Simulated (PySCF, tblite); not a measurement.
# C₆H₁₁FGeO: geometry, infrared bands and NMR shifts

Wanted: the infrared bands and NMR shifts of C₆H₁₁FGeO (`CC(C)(C)C1=[C](F)[GeH2][O]1`), by calculation.

Computed with tblite 0.8.0 and PySCF 2.14.0, with density-fitted response routines of our own, on a single molecule in the gas phase. Atoms count from 0, in the outputs and in this text.

**1. Starting geometry**

20 atoms, charge 0, multiplicity 1; geometry from: force field or distance geometry start.

Bonds of the start (Å): C0–C1 1.51, C1–C2 1.51, C1–C3 1.53, C1–C4 1.50, C4–C5 1.30, C5–F6 1.35, C5–Ge7 1.90, Ge7–O8 1.76, O8–C4 1.39, C0–H9 1.12, C0–H10 1.13, C0–H11 1.10, C2–H12 1.12, C2–H13 1.11, C2–H14 1.11, C3–H15 1.14, C3–H16 1.12, C3–H17 1.11, Ge7–H18 1.54, Ge7–H19 1.54.

**2. Relaxing the molecule with GFN2-xTB**

What the job is given:

```
{"job": {"kind": "relax", "xc": "GFN2-xTB", "basis": "xTB"}, "charge": 0, "multiplicity": 1}
C     -1.258100     0.699100     1.150000
C     -0.725100    -0.085200    -0.018800
C     -1.411600     0.422800    -1.258300
C     -0.995000    -1.577800     0.150800
C      0.767700     0.012900    -0.114000
C      1.643100     0.662700     0.600900
F      1.528600     1.458200     1.687100
Ge     3.140700     0.094700    -0.417200
O      1.632300    -0.564300    -1.041800
H     -2.306400     0.399000     1.423600
H     -1.322400     1.798200     0.914900
H     -0.668300     0.599500     2.075800
H     -2.480100     0.687200    -1.040700
H     -1.406600    -0.405300    -1.997400
H     -0.954700     1.362500    -1.646000
H     -0.791800    -1.912000     1.221200
H     -2.031000    -1.848000    -0.165800
H     -0.250900    -2.109300    -0.480800
H      3.753800     1.158500    -1.353600
H      4.130600    -0.842800     0.306900
```

Command:

```sh
> OMP_NUM_THREADS=1 python probes_run.py task.json out
```

This one command runs all jobs of the session in turn.

What it wrote:

```text
step      E/eV     max force
  0    -792.42155    3.615
  1    -792.81782    1.801
  2    -792.93702    1.266
  3    -792.98925    0.692
  4    -793.03881    0.679
  5    -793.07225    0.746
  6    -793.10582    0.524
  7    -793.13681    0.483
  8    -793.15918    0.336
  9    -793.17407    0.328
 10    -793.18596    0.226
 11    -793.19668    0.256
 12    -793.20552    0.216
 13    -793.21238    0.219
 14    -793.21796    0.164
 15    -793.22321    0.188
 16    -793.22881    0.230
 17    -793.23502    0.242
 18    -793.24176    0.232
 19    -793.24889    0.224
 20    -793.25624    0.205
 21    -793.26347    0.191
 22    -793.27002    0.204
 23    -793.27527    0.161
 24    -793.27880    0.140
 25    -793.28066    0.087
 26    -793.28172    0.074
 27    -793.28279    0.076
 28    -793.28430    0.101
 29    -793.28622    0.110
 30    -793.28825    0.100
 31    -793.29017    0.079
 32    -793.29216    0.137
 33    -793.29449    0.178
 34    -793.29695    0.149
 35    -793.29908    0.098
 36    -793.30071    0.077
 37    -793.30211    0.110
 38    -793.30349    0.122
 39    -793.30472    0.114
 40    -793.30560    0.124
 41    -793.30685    0.078
 42    -793.30836    0.073
 43    -793.30932    0.059
 44    -793.30996    0.061
 45    -793.31040    0.057
 46    -793.31084    0.056
 47    -793.31128    0.052
 48    -793.31161    0.036
 49    -793.31186    0.042
 50    -793.31214    0.041
 51    -793.31248    0.050
 52    -793.31280    0.039
 53    -793.31305    0.033
 54    -793.31324    0.026
 55    -793.31343    0.036
 56    -793.31363    0.036
 57    -793.31378    0.022
 58    -793.31385    0.017
 59    -793.31388    0.014
 60    -793.31390    0.012
 61    -793.31393    0.012
 62    -793.31396    0.014
 63    -793.31398    0.011
 64    -793.31399    0.009
```

Step by step: (not every step is listed)

| step | energy from step 0 (eV) | largest force (eV/Å) |
| --- | --- | --- |
| 0 | 0.0000 | 3.6154 |
| 1 | -0.3963 | 1.8008 |
| 2 | -0.5155 | 1.2659 |
| 3 | -0.5677 | 0.6917 |
| 4 | -0.6173 | 0.6786 |
| 5 | -0.6507 | 0.7455 |
| 6 | -0.6843 | 0.5240 |
| 7 | -0.7153 | 0.4827 |
| 8 | -0.7376 | 0.3357 |
| 13 | -0.7908 | 0.2189 |
| 18 | -0.8202 | 0.2321 |
| 23 | -0.8537 | 0.1610 |
| 28 | -0.8628 | 0.1013 |
| 33 | -0.8729 | 0.1779 |
| 38 | -0.8819 | 0.1223 |
| 43 | -0.8878 | 0.0590 |
| 48 | -0.8901 | 0.0360 |
| 53 | -0.8915 | 0.0333 |
| 58 | -0.8923 | 0.0170 |
| 59 | -0.8923 | 0.0141 |
| 60 | -0.8923 | 0.0121 |
| 61 | -0.8924 | 0.0122 |
| 62 | -0.8924 | 0.0136 |
| 63 | -0.8924 | 0.0112 |
| 64 | -0.8924 | 0.0092 |

Close pairs (by a distance rule), those that changed most:

| bond | before (Å) | after (Å) | change (Å) |
| --- | --- | --- | --- |
| Ge7–O8 | 1.761 | 1.876 | +0.116 |
| C3–H15 | 1.140 | 1.088 | -0.052 |
| C5–Ge7 | 1.898 | 1.948 | +0.050 |
| C0–H10 | 1.126 | 1.087 | -0.039 |
| C0–H9 | 1.124 | 1.088 | -0.037 |
| C4–C5 | 1.304 | 1.339 | +0.036 |
| C2–H12 | 1.122 | 1.087 | -0.035 |
| Ge7–H18 | 1.544 | 1.511 | -0.033 |

The final coordinates are the input of the step that follows.

**3. Vibrational analysis with GFN2-xTB**

What the job is given:

```
{"job": {"kind": "ir", "xc": "GFN2-xTB", "basis": "xTB"}, "charge": 0, "multiplicity": 1}
C     -1.318225     0.705842     1.193485
C     -0.708296    -0.086127     0.037610
C     -1.287648     0.394539    -1.299490
C     -0.990109    -1.583939     0.211207
C      0.776512     0.101842    -0.010935
C      1.646954     0.821236     0.709469
F      1.451225     1.645295     1.758798
Ge     3.112314     0.175535    -0.399949
O      1.490096    -0.568621    -0.978589
H     -2.395501     0.558206     1.212140
H     -1.116496     1.768383     1.082389
H     -0.907547     0.377823     2.145364
H     -2.360852     0.221685    -1.323239
H     -0.823289    -0.145039    -2.120803
H     -1.101467     1.458125    -1.432801
H     -0.600282    -1.934085     1.164774
H     -2.061372    -1.767675     0.181261
H     -0.511748    -2.145646    -0.586919
H      3.678013     0.974247    -1.550844
H      4.022572    -0.960947     0.004037
```

What it wrote:

```text
mode    cm-1     km/mol
  1      28.0      0.00
  2      84.1      3.62
  3     154.3      2.46
  4     189.5      0.24
  5     219.3      0.50
  6     226.3      5.75
  7     238.7      1.68
  8     254.7      0.36
  9     261.8      7.14
 10     262.9      7.00
 11     324.3     15.06
 12     364.0      0.22
 13     399.1     21.76
 14     431.3     41.15
 15     445.4     13.16
 16     514.6     33.09
 17     542.5     28.30
 18     588.0     42.15
 19     608.9     21.16
 20     642.0      7.81
 21     754.0    107.15
 22     781.0    214.77
 23     898.4      7.02
 24     962.8      0.75
 25     967.8      1.44
 26     968.1      1.78
 27    1031.7      0.25
 28    1037.3      8.18
 29    1118.6    375.26
 30    1147.3     44.72
 31    1224.8     12.88
 32    1243.6      2.36
 33    1295.6      4.65
 34    1394.2      5.43
 35    1402.0      5.07
 36    1422.8      2.29
 37    1480.3      0.23
 38    1490.1      0.31
 39    1493.1      1.85
 40    1496.1      3.20
 41    1500.3      3.81
 42    1511.8      8.73
 43    1674.3     12.95
 44    1865.2    260.96
 45    1948.7    507.21
 46    3028.6     19.44
 47    3031.9     12.72
 48    3032.9      0.50
 49    3033.2      3.09
 50    3039.4    109.01
 51    3041.1     57.62
 52    3046.1      8.20
 53    3046.6      2.22
 54    3050.4     44.65
```

Which atoms move in the most intense modes:

| cm⁻¹ | km/mol | atoms |
| --- | --- | --- |
| 754 | 107.2 | C5 22 %, O8 14 %, H18 11 %, H19 11 % |
| 781 | 214.8 | H18 36 %, H19 36 % |
| 1119 | 375.3 | C4 36 %, O8 26 %, C5 24 % |
| 1147 | 44.7 | C4 31 %, C5 23 % |
| 1865 | 261.0 | H19 51 %, H18 48 % |
| 1949 | 507.2 | H18 51 %, H19 48 % |
| 3039 | 109.0 | H12 32 %, H9 29 %, H16 27 % |
| 3041 | 57.6 | H11 46 %, H10 27 % |

**4. Shielding tensors: PBE0/pcSseg-1**

Same as in step 3 but for these lines:

```diff
@@ -1,2 +1,2 @@
-{"job": {"kind": "ir", "xc": "GFN2-xTB", "basis": "xTB"}, "charge": 0, "multiplicity": 1}
+{"job": {"kind": "nmr", "xc": "PBE0", "basis": "pcSseg-1"}, "charge": 0, "multiplicity": 1}
 C     -1.318225     0.705842     1.193485
```

Level: GIAO PBE0/pcSseg-1 NMR shielding, non-relativistic, gas phase.

What it wrote:

```text
coarse grid: 76168 points
cycle   1  E = -2486.1184943580  dE =  5.636e-01  |g| = 1.195e+00  |ddm| = 4.178e+00
cycle   2  E = -2485.7206522976  dE =  3.978e-01  |g| = 1.832e+00  |ddm| = 2.248e+00
cycle   3  E = -2486.2613513640  dE = -5.407e-01  |g| = 4.428e-01  |ddm| = 1.795e+00
cycle   4  E = -2486.2985051832  dE = -3.715e-02  |g| = 1.110e-01  |ddm| = 4.550e-01
cycle   5  E = -2486.3003154393  dE = -1.810e-03  |g| = 4.458e-02  |ddm| = 1.227e-01
cycle   6  E = -2486.3006968204  dE = -3.814e-04  |g| = 1.095e-02  |ddm| = 4.664e-02
cycle   7  E = -2486.3007208576  dE = -2.404e-05  |g| = 2.786e-03  |ddm| = 1.270e-02
cycle   8  E = -2486.3007225478  dE = -1.690e-06  |g| = 6.664e-04  |ddm| = 3.316e-03
final grid: 162192 points
cycle   9  E = -2486.3007577917  dE =  2.414e-08  |g| = 9.146e-04  |ddm| = 2.710e-03
cycle  10  E = -2486.3007575042  dE =  2.875e-07  |g| = 1.432e-03  |ddm| = 2.029e-03
cycle  11  E = -2486.3007579662  dE = -4.621e-07  |g| = 2.368e-04  |ddm| = 1.337e-03
cycle  12  E = -2486.3007579784  dE = -1.216e-08  |g| = 3.081e-05  |ddm| = 2.349e-04
cycle  13  E = -2486.3007579785  dE = -1.719e-10  |g| = 8.026e-06  |ddm| = 3.331e-05
converged SCF energy = -2486.3007579785

GIAO shielding tensors (ppm)
atom      isotropic    diamagn.    paramagn.     s11        s22        s33       span
  0 C      159.273     247.413     -88.140    145.762    148.130    183.926     38.164
  1 C      147.920     240.731     -92.811    138.747    145.280    159.733     20.986
  2 C      157.816     247.706     -89.890    139.920    146.908    186.619     46.698
  3 C      158.119     247.689     -89.570    140.855    147.009    186.493     45.638
  4 C        8.683     260.388    -251.705    -91.626     54.297     63.379    155.005
  5 C       43.011     248.687    -205.676    -13.129     63.173     78.988     92.118
  6 F      330.112     474.841    -144.729    308.564    335.805    345.968     37.404
  7 Ge    1299.742    2758.478   -1458.735   1176.699   1249.975   1472.554    295.855
  8 O      265.557     401.007    -135.450    174.657    307.355    314.659    140.002
  9 H       30.747      30.986      -0.240     26.944     28.605     36.691      9.747
 10 H       30.130      31.393      -1.263     26.438     28.393     35.560      9.122
 11 H       30.174      31.365      -1.190     26.581     28.295     35.646      9.065
 12 H       30.912      31.380      -0.468     27.239     28.493     37.003      9.764
 13 H       29.826      31.277      -1.452     25.428     29.133     34.916      9.488
 14 H       30.657      31.174      -0.517     27.066     28.259     36.645      9.579
 15 H       30.676      31.147      -0.471     27.096     28.210     36.722      9.627
 16 H       30.929      31.366      -0.437     27.248     28.534     37.004      9.756
 17 H       29.791      31.276      -1.485     25.318     29.205     34.851      9.533
 18 H       25.552      28.765      -3.214     19.493     21.067     36.095     16.602
 19 H       25.544      28.722      -3.178     19.483     20.997     36.151     16.668
```

Wall time 3.5 min (1 thread of Intel Xeon at 2.50GHz, shared host); peak memory 1.1 GiB.

Shifts follow as δ = σ(reference) − σ, with reference shieldings (ppm) from runs at the same level and on the same kind of geometry: 1H TMS 31.72, 13C TMS 186.9, 19F CFCl3 170.9, 17O H2O 336.1, 73Ge GeMe4 1331. The references are single molecules in the gas phase, so shifts against H2O, NH3, PH3, H3PO4 or CFCl3 are not on the usual liquid scales and can be off by tens of ppm. Atoms listed in one row are averaged.

| atoms | environment | σ (ppm) | δ (ppm) |
| --- | --- | --- | --- |
| C4 | alkene carbon bearing oxygen | 8.7 | 178.2 |
| C5 | β carbon of an enol-ether or enamine type C=C | 43.0 | 143.9 |
| C1 | allylic quaternary sp3 carbon | 147.9 | 39.0 |
| C0, C2, C3 | methyl carbon | 158.4 | 28.5 |
| H18, H19 | hydrogen on a germanium bonded to C, O, in a 4-membered ring | 25.55 | 6.17 |
| H9, H10, H11, H12, H13 and 4 more | hydrogen on a methyl carbon | 30.43 | 1.29 |
| F6 | vinylic fluorine | 330.1 | -159.2 |
| Ge7 | germanium bonded to C, O, 2 H, in a 4-membered ring | 1300 | 31 |
| O8 | oxygen bonded to C, Ge, in a 4-membered ring | 265.6 | 70.5 |

The run also stored atomic charges by several schemes (e):

| atoms | Mulliken | IAO | Hirshfeld | ESP fit |
| --- | --- | --- | --- | --- |
| C0, C2, C3 | -0.14 | -0.41 | -0.12 | -0.57 |
| C1 | -0.63 | 0.04 | 0.02 | 0.71 |
| C4 | 0.38 | 0.19 | 0.06 | 0.03 |
| C5 | -0.08 | -0.07 | -0.07 | -0.22 |
| F6 | -0.27 | -0.26 | -0.09 | -0.12 |
| Ge7 | 0.64 | 0.83 | 0.43 | 0.67 |
| O8 | -0.65 | -0.60 | -0.24 | -0.45 |

Mayer bond orders: C0–C1 1.05, C1–C2 1.02, C1–C3 1.02, C1–C4 0.88, C4–C5 1.54, C5–F6 0.93, C5–Ge7 0.99, Ge7–O8 0.74, O8–C4 0.96.

Ring of atoms C4, C5, Ge7, O8: NICS(0) -8.7, NICS(1) -1.7, NICS(1)zz 2.7 ppm (means of both faces).

Orbitals, density, ELF and potential are computed afterwards from the orbital file.

Frontier orbitals at PBE0/pcSseg-1, with the share of their density that lies nearest to each atom:

| orbital | energy (eV) | lies on |
| --- | --- | --- |
| HOMO | -6.22 | C5 37 %; O8 28 %; C4 18 % |
| LUMO | -0.93 | Ge7 38 %; H18, H19 about 18 % each; C5 10 % |

ELF in a plane through or near 8 of the atoms.

Values, 10 rows by 14 columns:
```
0.00 0.00 0.00 0.00 0.00 0.00 0.00 0.00 0.00 0.00 0.00 0.00 0.00 0.00
0.00 0.00 0.00 0.00 0.00 0.03 0.01 0.00 0.00 0.00 0.00 0.00 0.00 0.00
0.00 0.00 0.00 0.00 0.30 0.87 0.78 0.01 0.11 0.04 0.01 0.00 0.00 0.00
0.00 0.00 0.00 0.14 0.19 0.73 0.38 0.15 0.60 0.78 0.93 0.01 0.00 0.00
0.00 0.00 0.08 0.22 0.75 0.16 0.74 0.41 0.77 0.95 0.98 0.02 0.00 0.00
0.00 0.02 0.26 0.48 0.37 0.36 0.20 0.46 0.39 0.03 0.00 0.00 0.00 0.00
0.00 0.00 0.07 0.17 0.35 0.66 0.60 0.04 0.06 0.03 0.00 0.00 0.00 0.00
0.00 0.00 0.00 0.00 0.03 0.29 0.12 0.01 0.01 0.00 0.00 0.00 0.00 0.00
0.00 0.00 0.00 0.00 0.00 0.00 0.00 0.00 0.00 0.00 0.00 0.00 0.00 0.00
0.00 0.00 0.00 0.00 0.00 0.00 0.00 0.00 0.00 0.00 0.00 0.00 0.00 0.00
```
The map spans 13.0 Å across and 10.1 Å up, centred on the molecule. Atoms in the plane (x, y in Å): C0 (1.4, 1.3), C1 (0.7, -0.1), C4 (-0.8, 0.1), C5 (-1.6, 1.1), F6 (-1.4, 2.5), Ge7 (-3.1, -0.1), O8 (-1.5, -1.1), H9 (2.5, 1.2).

log10 of the density (e/Å³) in the same plane.

Ten even steps from '0' (-4.0) to '9' (2.0):
```
0000000000000000000000000000
0000000000000000000000000000
0000000012332100100000000000
0000000134554322222100000000
0000001245776534443321000000
0000012346887545554432100000
0001223456776456666543100000
0012234556765456877653200000
0022355666776666766643200000
0123457976679777655432100000
0123468976677778654332100000
0123456667876566654432100000
0022344456776445544321000000
0012233345665444443321000000
0001122234443333332210000000
0000011112222222221100000000
0000000000000011110000000000
0000000000000000000000000000
0000000000000000000000000000
0000000000000000000000000000
```
The map spans 13.0 Å across and 10.1 Å up, centred on the molecule. Atoms in the plane (x, y in Å): C0 (1.4, 1.3), C1 (0.7, -0.1), C4 (-0.8, 0.1), C5 (-1.6, 1.1), F6 (-1.4, 2.5), Ge7 (-3.1, -0.1), O8 (-1.5, -1.1), H9 (2.5, 1.2).

On the surface of density 0.002 e/bohr³ the electrostatic potential runs from -1.36 V near O8 to 2.17 V near Ge7.

**5. Outcome**

| quantity | value |
| --- | --- |
| strongest single infrared mode (GFN2-xTB) | 1949 cm⁻¹, 507 km/mol |
| zero-point energy (GFN2-xTB) | 94.7 kcal/mol |
| 13C shifts against TMS (PBE0/pcSseg-1, means over atoms taken as alike) | 178.2, 143.9, 39.0, 28.5 ppm |
| 1H shifts against TMS (PBE0/pcSseg-1, means over atoms taken as alike) | 6.17, 1.29 ppm |
| 19F shifts against CFCl3 (PBE0/pcSseg-1) | -159.2 ppm |
| 73Ge shifts against GeMe4 (PBE0/pcSseg-1) | 31 ppm |
| 17O shifts against H2O (PBE0/pcSseg-1) | 70.5 ppm |
| surface potential, least and greatest | -1.36 V and 2.17 V |

Relaxing lowered the energy by 0.892 eV in 64 steps; the close pair that moved most is Ge7–O8, from 1.761 to 1.876 Å. No mode is imaginary among the 54: a minimum at this level. The strongest single mode, at 1949 cm⁻¹, moves mainly H18 and H19. GFN2-xTB is a fitted tight-binding method: band positions and strengths are rough. Its intensities can rank the bands wrongly. The most deshielded carbon is C4 (alkene carbon bearing oxygen), at 178.2 ppm: an sp2 carbon further deshielded by the attached heteroatom. At PBE0/pcSseg-1: The largest span, 296 ppm, is at Ge7, where the paramagnetic term is -1459 ppm. At PBE0/pcSseg-1, counted by nearest atom on the grid, the HOMO lies on C5 37 %; O8 28 %, the LUMO on Ge7 38 %; H18, H19 about 18 % each. Spin-orbit coupling is left out, which matters for shieldings and couplings at and beside the heavy atoms.
